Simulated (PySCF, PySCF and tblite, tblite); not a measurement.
# C10H12: a path driven as a shift of bonds, and NMR exchange, part 3 of 3

PySCF and tblite. Atoms count from 0.

### 14 Shieldings, end: PBE0/pcseg-1

What the job is given:

```
{"job": {"kind": "nmr", "xc": "PBE0", "basis": "pcseg-1", "pop": false}, "charge": 0, "multiplicity": 1}
C      2.000307     0.524404     1.622859
C      1.170141     1.463231     0.808577
C      0.122681     1.034634     0.098055
C     -0.243708    -0.351238    -0.083310
C     -1.674716    -0.687165    -0.271589
C     -2.751885     0.141552     0.376382
C     -2.597472     0.162689    -1.108172
C      0.684026    -1.333431    -0.214532
C      2.106455    -1.153009    -0.179756
C      2.744588    -0.268884     0.596034
H      2.673826     1.055611     2.292393
H      1.446406     2.508527     0.800098
H     -0.493215     1.765678    -0.408336
H     -1.856384    -1.755109    -0.318967
H     -3.602913    -0.369275     0.800815
H     -2.443449     1.012396     0.935023
H     -2.199438     1.048981    -1.577514
H     -3.336018    -0.345549    -1.709913
H      1.350886    -0.138252     2.202878
H      0.339049    -2.321114    -0.498183
H      2.680111    -1.790592    -0.840799
H      3.808674    -0.109727     0.496942
```

Standard output:

```text
coarse grid: 18304 points
cycle   1  E = -387.5535330880  dE =  1.713e+00  |g| = 3.903e-01  |ddm| = 4.946e+00
cycle   2  E = -387.5552930046  dE = -1.760e-03  |g| = 4.006e-01  |ddm| = 9.783e-01
cycle   3  E = -387.5984323065  dE = -4.314e-02  |g| = 4.687e-02  |ddm| = 5.383e-01
cycle   4  E = -387.5985308217  dE = -9.852e-05  |g| = 4.186e-02  |ddm| = 1.013e-01
cycle   5  E = -387.5989962175  dE = -4.654e-04  |g| = 7.961e-03  |ddm| = 5.308e-02
cycle   6  E = -387.5990125545  dE = -1.634e-05  |g| = 1.638e-03  |ddm| = 1.183e-02
cycle   7  E = -387.5990132230  dE = -6.685e-07  |g| = 4.709e-04  |ddm| = 2.476e-03
final grid: 176544 points
cycle   8  E = -387.6610585670  dE = -6.853e-05  |g| = 9.041e-03  |ddm| = 6.169e-02
cycle   9  E = -387.6610545084  dE =  4.059e-06  |g| = 1.002e-02  |ddm| = 2.212e-02
cycle  10  E = -387.6610813609  dE = -2.685e-05  |g| = 1.043e-03  |ddm| = 1.264e-02
cycle  11  E = -387.6610815896  dE = -2.287e-07  |g| = 4.990e-04  |ddm| = 1.859e-03
cycle  12  E = -387.6610816562  dE = -6.661e-08  |g| = 6.025e-05  |ddm| = 6.262e-04
cycle  13  E = -387.6610816569  dE = -7.150e-10  |g| = 3.068e-05  |ddm| = 1.101e-04
converged SCF energy = -387.6610816569

GIAO shielding tensors (ppm)
atom      isotropic    diamagn.    paramagn.     s11        s22        s33       span
  0 C      163.209     250.675     -87.466    142.738    171.803    175.087     32.349
  1 C       73.280     256.208    -182.928     -3.668     53.236    170.272    173.941
  2 C       71.998     254.882    -182.884    -32.143     74.467    173.670    205.813
  3 C       42.590     255.743    -213.153    -54.785     19.118    163.438    218.223
  4 C      172.861     242.164     -69.303    139.527    151.703    227.353     87.826
  5 C      182.943     253.032     -70.089    149.586    184.482    214.761     65.175
  6 C      185.481     254.278     -68.797    157.909    185.721    212.813     54.905
  7 C       63.070     253.022    -189.952    -41.178     72.628    157.759    198.937
  8 C       65.660     253.117    -187.456    -40.630     68.585    169.026    209.656
  9 C       76.280     257.662    -181.382      1.235     55.965    171.639    170.404
 10 H       28.892      30.848      -1.956     23.641     27.266     35.769     12.128
 11 H       26.427      32.315      -5.888     21.395     27.153     30.733      9.338
 12 H       26.112      33.402      -7.290     21.451     24.497     32.388     10.936
 13 H       30.276      32.322      -2.045     22.833     29.373     38.623     15.790
 14 H       30.935      30.106       0.829     24.907     26.849     41.048     16.141
 15 H       31.387      31.285       0.102     25.007     30.372     38.782     13.775
 16 H       31.020      31.841      -0.820     24.920     29.801     38.340     13.420
 17 H       31.043      30.454       0.589     25.133     26.594     41.402     16.269
 18 H       30.588      30.553       0.035     25.685     27.603     38.475     12.790
 19 H       24.817      32.989      -8.172     21.157     24.056     29.238      8.081
 20 H       25.401      29.239      -3.838     22.246     26.198     27.759      5.513
 21 H       26.520      30.340      -3.819     21.887     26.946     30.728      8.841
```

Wall time 31 s (1 thread of Arm Neoverse V1, shared host); peak memory 0.93 GiB.

This run: HOMO -6.21 eV, LUMO -0.64 eV; dipole 0.35 D.

### 15 Second level: PBE0/pcseg-1 + D3(BJ)

What the job is given:

```
{"job": {"smiles": "C1=CC=C(C2CC2)CC=C1", "charge": 0, "mult": 1, "motion": "shift", "what": "shift on cycloheptatriene", "atoms": [18, 7, 0], "drives": [{"terms": [["d", [18, 7], 1], ["d", [18, 0], -1]], "neg": true, "n": 14}], "study": "path", "level": {"kind": "nmr", "xc": "PBE0", "basis": "pcseg-1", "wide": true}, "fields": [100, 500, 900], "first": 3, "seed": 447, "kind": "pathvar"}, "charge": 0, "multiplicity": 1}
C      2.465004     0.951916     0.911601
C      1.266559     1.496206     1.224686
C      0.000258     1.046098     0.731375
C     -0.319420    -0.235013     0.462380
C     -1.556990    -0.643419    -0.229645
C     -2.845930     0.122505    -0.060974
C     -2.121117     0.179729    -1.362085
C      0.631307    -1.317476     0.888498
C      1.776545    -1.188645    -0.061801
C      2.640470    -0.170771     0.037255
H      3.363983     1.469472     1.222146
H      1.257919     2.431043     1.772589
H     -0.726991     1.826873     0.550092
H     -1.663268    -1.717287    -0.330449
H     -3.762991    -0.444526    -0.004861
H     -2.836293     0.993370     0.575573
H     -1.602023     1.090123    -1.620052
H     -2.538900    -0.340970    -2.210504
H      0.972801    -1.126469     1.909791
H      0.172339    -2.303510     0.837549
H      1.892724    -1.943284    -0.826421
H      3.523602    -0.156580    -0.588839
```

Standard output:

```text
stationary points (kcal/mol above the start)
  n  kind          group   xTB      DFT    lowest mode
  0  minimum      C1       0.00     0.00      49.1
  1  saddle       C1      31.25    36.93   -1429.1
  2  minimum      C1       0.91     0.58      61.7

GFN2-xTB energies: T/K, barrier G, reaction G (kcal/mol), k forward, k back (1/s)
 150.00    28.31     0.89   1.74e-29   3.44e-28
 200.00    28.39     0.89   3.91e-19   3.72e-18
 250.00    28.49     0.90   6.44e-13   3.92e-12
 298.15    28.60     0.89   6.76e-09   3.06e-08
 350.00    28.72     0.89   8.46e-06   3.04e-05
 400.00    28.85     0.88    0.00144    0.00436
 500.00    29.12     0.86       1.95       4.64

PBE0/pcSseg-1 + D3(BJ) energies: T/K, barrier G, reaction G (kcal/mol), k forward, k back (1/s)
 150.00    33.84     0.49   1.54e-37    8.1e-37
 200.00    33.92     0.50   3.57e-25   1.26e-24
 250.00    34.02     0.50   9.49e-18   2.61e-17
 298.15    34.13     0.50      6e-13    1.4e-12
 350.00    34.25     0.50   2.99e-09    6.1e-09
 400.00    34.38     0.49   1.37e-06   2.54e-06
 500.00    34.65     0.47    0.00747      0.012

PBE0/pcseg-1 + D3(BJ) energies: T/K, barrier G, reaction G (kcal/mol), k forward, k back (1/s)
 150.00    33.99     0.55   9.33e-38   5.94e-37
 200.00    34.07     0.56   2.45e-25   9.97e-25
 250.00    34.17     0.56   7.02e-18   2.17e-17
 298.15    34.28     0.56   4.66e-13    1.2e-12
 350.00    34.40     0.55   2.41e-09   5.34e-09
 400.00    34.53     0.55   1.14e-06   2.26e-06
 500.00    34.80     0.53    0.00643     0.0109
```

It took 3.9 min on 1 thread of Arm Neoverse V1, shared host; peak memory 1.1 GiB. This counts the runs that the step sums up.

Barriers by level (kcal/mol; entropies in cal/(mol K)). Zero-point and thermal terms come from xTB in every row. ΔG‡ leaves symmetry out; the rate counts one path; effective ΔG‡, where given, is the barrier that would give that rate by Eyring's equation alone:

| level | ΔE‡ | with zero-point | ΔH‡ | ΔS‡ | ΔG‡ (298 K) | ΔE of reaction | k at 298 K (1/s) | effective ΔG‡ |
| --- | --- | --- | --- | --- | --- | --- | --- | --- |
| GFN2-xTB | 31.25 | 28.20 | 27.81 | -2.6 | 28.60 | 0.91 | 6.8e-09 | 28.60 |
| PBE0/pcSseg-1 + D3(BJ) | 36.78 | 33.73 | 33.34 | -2.6 | 34.13 | 0.52 | 6e-13 | 34.13 |
| PBE0/pcseg-1 + D3(BJ) | 36.93 | 33.88 | 33.49 | -2.6 | 34.28 | 0.58 | 4.7e-13 | 34.28 |

### 16 What came out

The summary covers parts 1 to 3.

| quantity | value |
| --- | --- |
| barrier (PBE0/pcSseg-1 + D3(BJ)) | ΔE‡ 36.8, ΔG‡(298 K) 34.1 kcal/mol |
| barrier (GFN2-xTB) | ΔE‡ 31.2 kcal/mol |
| rate at 298 K | 6e-13 s⁻¹ |
| end of the path | 0.5 kcal/mol from the start |
| stages that failed or stayed incomplete | 1 |

**Reading.** The barrier is 36.8 kcal/mol at the DFT level (xTB: 31.2); with thermal terms and the count of paths the DFT value gives a rate of 6e-13 s⁻¹ at 298 K. An error of 1.4 kcal/mol changes that rate tenfold. The moving atom is hydrogen and the barrier is narrow, so tunnelling, which is left out, should speed the exchange. PBE0/pcseg-1 + D3(BJ) moves the barrier from 36.8 to 36.9 kcal/mol.
